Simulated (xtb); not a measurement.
**C2H7FGeO (SMILES CO[CH2][GeH2][F]): GFN2-xTB**

Wanted: a structure relaxation of C2H7FGeO. 

Program for the calculation: xtb 6.7.1 later snapshot.

2 further runs of the same task are left out: 2 set aside as unsound or not needed.

## 1. Starting point

C2H7FGeO has 12 atoms, charge 0, and is taken as a singlet. SMILES: `CO[CH2][GeH2][F]`. All atoms were displaced at random from a relaxed shape. The run starts from this shape.

Bond lengths: C1–O2 1.458 Å, O2–C3 1.533 Å, C3–Ge4 1.944 Å, Ge4–F5 1.725 Å, C1–H6 1.074 Å, C1–H7 1.057 Å, C1–H8 1.164 Å, C3–H9 1.073 Å, C3–H10 1.082 Å, Ge4–H11 1.632 Å, Ge4–H12 1.446 Å. Some angles: C1–O2–C3 105.5°, O2–C3–Ge4 110.2°, C3–Ge4–F5 109.4°, O2–C1–H6 97.7°, O2–C1–H7 117.7°, O2–C1–H8 110.2°, O2–C3–H9 96.5°, O2–C3–H10 116.1°, Ge4–C3–H9 108.5°, Ge4–C3–H10 114.9°.

## 2. A structure relaxation at GFN2-xTB

The input, .CHRG:

```
0
```

The input, .UHF:

```
0
```

The input, xcontrol:

```
$opt
   engine=inertial
$end
```

The input, input.xyz:

```xyz
12
start
C     -1.065760     0.630090     1.345590
O     -0.325260     1.327700     0.300740
C      0.897200     0.450120     0.010030
Ge     0.417360    -0.989480    -1.205270
F     -0.068300    -0.323830    -2.720860
H     -1.842890     1.358710     1.482370
H     -0.578640     0.469880     2.270160
H     -1.446390    -0.396090     0.950790
H      1.448510     1.188850    -0.539380
H      1.480220     0.146240     0.868780
H      1.751800    -1.785160    -1.704460
H     -0.577540    -2.012170    -0.968140
```

Launch:

```bash
$ xtb input.xyz --opt normal --input xcontrol --parallel 1 > xtb.out
```

Standard output:

```text
* xtb version 6.7.1
   ID    Z sym.   atoms
    1    6 C      1, 3
    2    8 O      2
    3   32 Ge     4
    4    9 F      5
    5    1 H      6-12

           -------------------------------------------------
          |                Calculation Setup                |
           -------------------------------------------------

          program call               : xtb input.xyz --opt normal --input xcontrol --parallel 1
          coordinate file            : input.xyz
          omp threads                :                     1

           -------------------------------------------------
          |                 G F N 2 - x T B                 |
           -------------------------------------------------

      * Hamiltonian:
        H0-scaling (s, p, d)           1.850000    2.230000    2.230000
        zeta-weighting                 0.500000
      * Dispersion:
        s8                             2.700000
        a1                             0.520000
        a2                             5.000000
        s9                             5.000000
      * Repulsion:
        kExp                           1.500000    1.000000
        rExp                           1.000000
      * Coulomb:
        alpha                          2.000000
        third order                    shell-resolved
        anisotropic                    true
        a3                             3.000000
        a5                             4.000000
        cn-shift                       1.200000
        cn-exp                         4.000000
        max-rad                        5.000000

          ...................................................
          :                      SETUP                      :
          :.................................................:
          :  # basis functions                  33          :
          :  # atomic orbitals                  32          :
          :  # shells                           18          :
          :  # electrons                        32          :
          :  max. iterations                   250          :
          :  Hamiltonian                  GFN2-xTB          :
          :  restarted?                      false          :
          :  GBSA solvation                  false          :
          :  PC potential                    false          :
          :  electronic temp.          300.0000000     K    :
          :  accuracy                    1.0000000          :
          :  -> integral cutoff          0.2500000E+02      :
          :  -> integral neglect         0.1000000E-07      :
          :  -> SCF convergence          0.1000000E-05 Eh   :
          :  -> wf. convergence          0.1000000E-03 e    :
          :  Broyden damping             0.4000000          :
          :  net charge                          0          :
          :  unpaired electrons                  0          :
          ...................................................

 iter      E             dE          RMSdq      gap      omega  full diag
   1    -18.5186129 -0.185186E+02  0.483E+00    5.70       0.0  T
   2    -18.5343571 -0.157442E-01  0.651E+00    7.76       1.0  T
   3    -18.6754908 -0.141134E+00  0.354E+00    7.22       1.0  T
[... 8 lines of this table left out ...]
  12    -18.6878805 -0.173642E-09  0.682E-05    7.00     423.6  T

   *** convergence criteria satisfied after 12 iterations ***

         #    Occupation            Energy/Eh            Energy/eV
      -------------------------------------------------------------
         1        2.0000           -0.7900134             -21.4974
       ...           ...                  ...                  ...
        10        2.0000           -0.4900303             -13.3344
        11        2.0000           -0.4898534             -13.3296
        12        2.0000           -0.4849996             -13.1975
[... 8 lines of this table left out ...]
        21                         -0.0393329              -1.0703
       ...                                ...                  ...
        32                          1.1790900              32.0847
      -------------------------------------------------------------
                  HL-Gap            0.2571260 Eh            6.9968 eV
             Fermi-level           -0.2857398 Eh           -7.7754 eV

 SCC (total)                   0 d,  0 h,  0 min,  0.006 sec
 SCC setup                      ...        0 min,  0.000 sec (  1.385%)
 Dispersion                     ...        0 min,  0.000 sec (  0.937%)
 classical contributions        ...        0 min,  0.000 sec (  0.184%)
 integral evaluation            ...        0 min,  0.001 sec ( 13.040%)
 iterations                     ...        0 min,  0.003 sec ( 56.812%)
 molecular gradient             ...        0 min,  0.001 sec ( 25.962%)
 printout                       ...        0 min,  0.000 sec (  1.375%)

[... 51 lines left out ...]
 * total energy  :   -18.5714742 Eh     change    :  -0.2240071E-02 Eh
[... 33 lines left out ...]
 * total energy  :   -18.5782399 Eh     change    :  -0.3664631E-02 Eh
[... 33 lines left out ...]
 * total energy  :   -18.5858530 Eh     change    :  -0.3732237E-02 Eh
[... 33 lines left out ...]
 * total energy  :   -18.5921173 Eh     change    :  -0.2728725E-02 Eh
[... 33 lines left out ...]
 * total energy  :   -18.5929716 Eh     change    :   0.4090942E-03 Eh
[... 36 lines left out ...]
 * total energy  :   -18.5932340 Eh     change    :  -0.1725428E-03 Eh
[... 36 lines left out ...]
 * total energy  :   -18.5937676 Eh     change    :  -0.2919816E-03 Eh
[... 37 lines left out ...]
 * total energy  :   -18.5944118 Eh     change    :  -0.3241832E-03 Eh
[... 37 lines left out ...]
 * total energy  :   -18.5950580 Eh     change    :  -0.3106832E-03 Eh
[... 37 lines left out ...]
 * total energy  :   -18.5954243 Eh     change    :  -0.1265998E-03 Eh
[... 35 lines left out ...]
 * total energy  :   -18.5954381 Eh     change    :  -0.4103001E-05 Eh
[... 30 lines left out ...]
 * total energy  :   -18.5954581 Eh     change    :  -0.1186961E-04 Eh
[... 32 lines left out ...]
 * total energy  :   -18.5954918 Eh     change    :  -0.1839203E-04 Eh
[... 33 lines left out ...]
 * total energy  :   -18.5955384 Eh     change    :  -0.2562108E-04 Eh
[... 35 lines left out ...]
 * total energy  :   -18.5956036 Eh     change    :  -0.3485193E-04 Eh
[... 35 lines left out ...]
 * total energy  :   -18.5956833 Eh     change    :  -0.4108685E-04 Eh
[... 35 lines left out ...]
 * total energy  :   -18.5957667 Eh     change    :  -0.4141728E-04 Eh
[... 36 lines left out ...]
 * total energy  :   -18.5958479 Eh     change    :  -0.4073098E-04 Eh
[... 36 lines left out ...]
 * total energy  :   -18.5959423 Eh     change    :  -0.5036536E-04 Eh
[... 36 lines left out ...]
 * total energy  :   -18.5960565 Eh     change    :  -0.5736845E-04 Eh
[... 37 lines left out ...]
 * total energy  :   -18.5961215 Eh     change    :  -0.2009163E-04 Eh
[... 35 lines left out ...]
 * total energy  :   -18.5961213 Eh     change    :  -0.3955779E-06 Eh
[... 29 lines left out ...]
 * total energy  :   -18.5961233 Eh     change    :  -0.1139144E-05 Eh
[... 29 lines left out ...]
 * total energy  :   -18.5961265 Eh     change    :  -0.1747344E-05 Eh
[... 31 lines left out ...]
 * total energy  :   -18.5961308 Eh     change    :  -0.2391079E-05 Eh
[... 32 lines left out ...]
 * total energy  :   -18.5961368 Eh     change    :  -0.3140742E-05 Eh
[... 34 lines left out ...]
 * total energy  :   -18.5961436 Eh     change    :  -0.3421884E-05 Eh
[... 35 lines left out ...]
 * total energy  :   -18.5961497 Eh     change    :  -0.2893185E-05 Eh
[... 35 lines left out ...]
 * total energy  :   -18.5961545 Eh     change    :  -0.2287924E-05 Eh
[... 35 lines left out ...]
 * total energy  :   -18.5961603 Eh     change    :  -0.3264054E-05 Eh
[... 32 lines left out ...]
 * total energy  :   -18.5961695 Eh     change    :  -0.4972613E-05 Eh
[... 33 lines left out ...]
 * total energy  :   -18.5961778 Eh     change    :  -0.3565649E-05 Eh
[... 33 lines left out ...]
 * total energy  :   -18.5961840 Eh     change    :  -0.3459455E-05 Eh
[... 34 lines left out ...]
 * total energy  :   -18.5961948 Eh     change    :  -0.5600985E-05 Eh
[... 34 lines left out ...]
 * total energy  :   -18.5961976 Eh     change    :  -0.1339280E-05 Eh
[... 32 lines left out ...]
 * total energy  :   -18.5962002 Eh     change    :  -0.1357231E-05 Eh
[... 31 lines left out ...]
 * total energy  :   -18.5962031 Eh     change    :  -0.1493381E-05 Eh
[... 23 lines left out ...]
 final structure:
[... 67 lines left out ...]
   *** convergence criteria satisfied after 3 iterations ***
[... 16 lines left out ...]
 SCC (total)                   0 d,  0 h,  0 min,  0.003 sec
 SCC setup                      ...        0 min,  0.000 sec (  2.179%)
 Dispersion                     ...        0 min,  0.000 sec (  0.884%)
 classical contributions        ...        0 min,  0.000 sec (  0.326%)
 integral evaluation            ...        0 min,  0.001 sec ( 22.099%)
 iterations                     ...        0 min,  0.001 sec ( 23.016%)
 molecular gradient             ...        0 min,  0.001 sec ( 47.432%)
 printout                       ...        0 min,  0.000 sec (  3.514%)

         :::::::::::::::::::::::::::::::::::::::::::::::::::::
         ::                     SUMMARY                     ::
         :::::::::::::::::::::::::::::::::::::::::::::::::::::
         :: total energy             -18.596203112024 Eh    ::
         :: gradient norm              0.000998354844 Eh/a0 ::
         :: HOMO-LUMO gap              6.359022546611 eV    ::
         ::.................................................::
         :: SCC energy               -18.712208246209 Eh    ::
         :: -> isotropic ES            0.025133923556 Eh    ::
         :: -> anisotropic ES          0.001942758467 Eh    ::
         :: -> anisotropic XC          0.000929135594 Eh    ::
         :: -> dispersion             -0.006092322063 Eh    ::
         :: repulsion energy           0.116005134185 Eh    ::
         :: add. restraining           0.000000000000 Eh    ::
         :: total charge               0.000000000000 e     ::
         :::::::::::::::::::::::::::::::::::::::::::::::::::::

           -------------------------------------------------
          |                Property Printout                |
           -------------------------------------------------

    * Orbital Energies and Occupations

         #    Occupation            Energy/Eh            Energy/eV
      -------------------------------------------------------------
         1        2.0000           -0.7832492             -21.3133
       ...           ...                  ...                  ...
         4        2.0000           -0.6394199             -17.3995
         5        2.0000           -0.6081735             -16.5492
         6        2.0000           -0.5634918             -15.3334
[... 20 lines of this table left out ...]
        27                          0.1795109               4.8847
       ...                                ...                  ...
        32                          1.1467997              31.2060
      -------------------------------------------------------------
                  HL-Gap            0.2336898 Eh            6.3590 eV
             Fermi-level           -0.2837526 Eh           -7.7213 eV

     #   Z          covCN         q      C6AA      α(0)
     1   6          3.654     0.040    20.196     6.453
     2   8          1.704    -0.288    18.781     5.851
     3   6          3.607     0.041    20.415     6.528
[... 8 lines of this table left out ...]
    12   1          0.935     0.008     2.915     2.670

 Mol. C6AA /au·bohr⁶  :       1652.738287
 Mol. C8AA /au·bohr⁸  :      59625.733765
 Mol. α(0) /au        :         63.968335

Wiberg/Mayer (AO) data.
largest (>0.10) Wiberg bond orders for each atom

 ---------------------------------------------------------------------------
     #   Z sym  total        # sym  WBO       # sym  WBO       # sym  WBO
 ---------------------------------------------------------------------------
     1   6      3.951 --     2      0.997     6      0.979     7      0.976
                             8      0.965
     2   8      2.137 --     3      1.013     1      0.997
     3   6      3.946 --     2      1.013    10      0.961     9      0.952
                             4      0.812
     4  32      3.686 --     5      1.115    11      0.816    12      0.813
                             3      0.812
     5   9      1.221 --     4      1.115
     6   1      0.996 --     1      0.979
     7   1      0.999 --     1      0.976
[... 4 lines of this table left out ...]
    12   1      1.000 --     4      0.813
 ---------------------------------------------------------------------------

Topologies differ in total number of bonds
Writing topology from bond orders to xtbtopo.mol

molecular dipole:
                 x           y           z       tot (Debye)
 q only:        0.283      -0.579       1.116
   full:        0.409      -0.537       1.416       3.987
molecular quadrupole (traceless):
                xx          xy          yy          xz          yz          zz
 q only:        4.507      -0.252       1.205      -2.836       0.441      -5.712
  q+dip:        5.907       0.435       0.790      -2.345      -0.127      -6.696
   full:        5.827       0.413       0.665      -2.598       0.029      -6.492

           -------------------------------------------------
          |                Geometry Summary                 |
           -------------------------------------------------

      molecular mass/u    :      138.7024153
   center of mass at/Å    :        0.1995314      -0.3506038      -0.8456748
  moments of inertia/u·Å² :        0.8170511E+02   0.2960396E+03   0.3145127E+03
rotational constants/cm⁻¹ :        0.2063229E+00   0.5694383E-01   0.5359921E-01

 * 10 selected distances

     #   Z          #   Z                                           value/Å
     1   6          2   8                                         1.4028321
     2   8          3   6                                         1.3972429
     4  32          5   9                                         1.7472447 (max)
     1   6          6   1                                         1.0887507 (min)
     1   6          7   1                                         1.0976866
     1   6          8   1                                         1.0985153
     3   6          9   1                                         1.0937268
     3   6         10   1                                         1.0980705
     4  32         11   1                                         1.5111798
     4  32         12   1                                         1.5108410

 * 4 distinct bonds (by element types)

   Z      Z             #   av. dist./Å        max./Å        min./Å
   1 H    6 C           5     1.0953500     1.0985153     1.0887507
   6 C    8 O           2     1.4000375     1.4028321     1.3972429
   1 H   32 Ge          2     1.5110104     1.5111798     1.5108410
   9 F   32 Ge          1     1.7472447     1.7472447     1.7472447

optimized geometry written to: xtbopt.xyz

           -------------------------------------------------
          | TOTAL ENERGY              -18.596203112024 Eh   |
          | GRADIENT NORM               0.000998354844 Eh/α |
          | HOMO-LUMO GAP               6.359022546611 eV   |
           -------------------------------------------------

------------------------------------------------------------------------
------------------------------------------------------------------------
 total:
 * wall-time:     0 d,  0 h,  0 min,  0.267 sec
 *  cpu-time:     0 d,  0 h,  0 min,  0.267 sec
 * ratio c/w:     1.000 speedup
 SCF:
 * wall-time:     0 d,  0 h,  0 min,  0.006 sec
 *  cpu-time:     0 d,  0 h,  0 min,  0.006 sec
 * ratio c/w:     0.997 speedup
 ANC optimizer:
 * wall-time:     0 d,  0 h,  0 min,  0.253 sec
 *  cpu-time:     0 d,  0 h,  0 min,  0.253 sec
 * ratio c/w:     1.000 speedup
```

Standard error:

```text
normal termination of xtb
```

Run time: 0.28 s. Hardware: 1 thread of Arm Neoverse V1, shared host.

The path in brief:

| step | energy from the first frame kept (eV) |
| --- | --- |
| 0 | 0.0000 |
| 3 | -0.2451 |
| 6 | -0.5484 |
| 9 | -0.6459 |
| 12 | -0.6596 |
| 15 | -0.6851 |
| 18 | -0.7092 |
| 21 | -0.7130 |
| 24 | -0.7140 |
| 27 | -0.7158 |
| 30 | -0.7186 |
| 33 | -0.7220 |
| 36 | -0.7254 |
| 39 | -0.7299 |
| 42 | -0.7316 |
| 45 | -0.7317 |
| 48 | -0.7318 |
| 51 | -0.7321 |
| 54 | -0.7323 |
| 57 | -0.7325 |
| 60 | -0.7328 |
| 63 | -0.7332 |
| 66 | -0.7335 |
| 69 | -0.7337 |
| 72 | -0.7338 |
| 73 | -0.7339 |

After the run. Bond lengths: C1–O2 1.403 Å, O2–C3 1.397 Å, C3–Ge4 2.018 Å, Ge4–F5 1.747 Å, C1–H6 1.089 Å, C1–H7 1.098 Å, C1–H8 1.099 Å, C3–H9 1.094 Å, C3–H10 1.098 Å, Ge4–H11 1.511 Å, Ge4–H12 1.511 Å. Some angles: C1–O2–C3 114.0°, O2–C3–Ge4 115.1°, C3–Ge4–F5 105.4°, O2–C1–H6 106.5°, O2–C1–H7 111.2°, O2–C1–H8 111.4°, O2–C3–H9 106.1°, O2–C3–H10 111.4°, Ge4–C3–H9 105.5°, Ge4–C3–H10 110.2°.

## 3. Summary of results

Level: GFN2-xTB.

```
                      quantity          value
       total energy at the end   -18.59620 Eh
                 dipole moment         3.99 D
                   HOMO energy      -10.90 eV
                   LUMO energy       -4.54 eV
                 HOMO–LUMO gap        6.36 eV
             dispersion energy  -16.00 kJ/mol
mean polarisability (D4 model)     64.0 bohr³
```

What this shows: At the final geometry: Bond lengths: C1–O2 1.403 Å, O2–C3 1.397 Å, C3–Ge4 2.018 Å, Ge4–F5 1.747 Å, C1–H6 1.089 Å, C1–H7 1.098 Å, C1–H8 1.099 Å, C3–H9 1.094 Å, C3–H10 1.098 Å, Ge4–H11 1.511 Å, Ge4–H12 1.511 Å. Some angles: C1–O2–C3 114.0°, O2–C3–Ge4 115.1°, C3–Ge4–F5 105.4°, O2–C1–H6 106.5°, O2–C1–H7 111.2°, O2–C1–H8 111.4°, O2–C3–H9 106.1°, O2–C3–H10 111.4°, Ge4–C3–H9 105.5°, Ge4–C3–H10 110.2°. The optimisation took 73 steps and changed the energy by -0.734 eV.
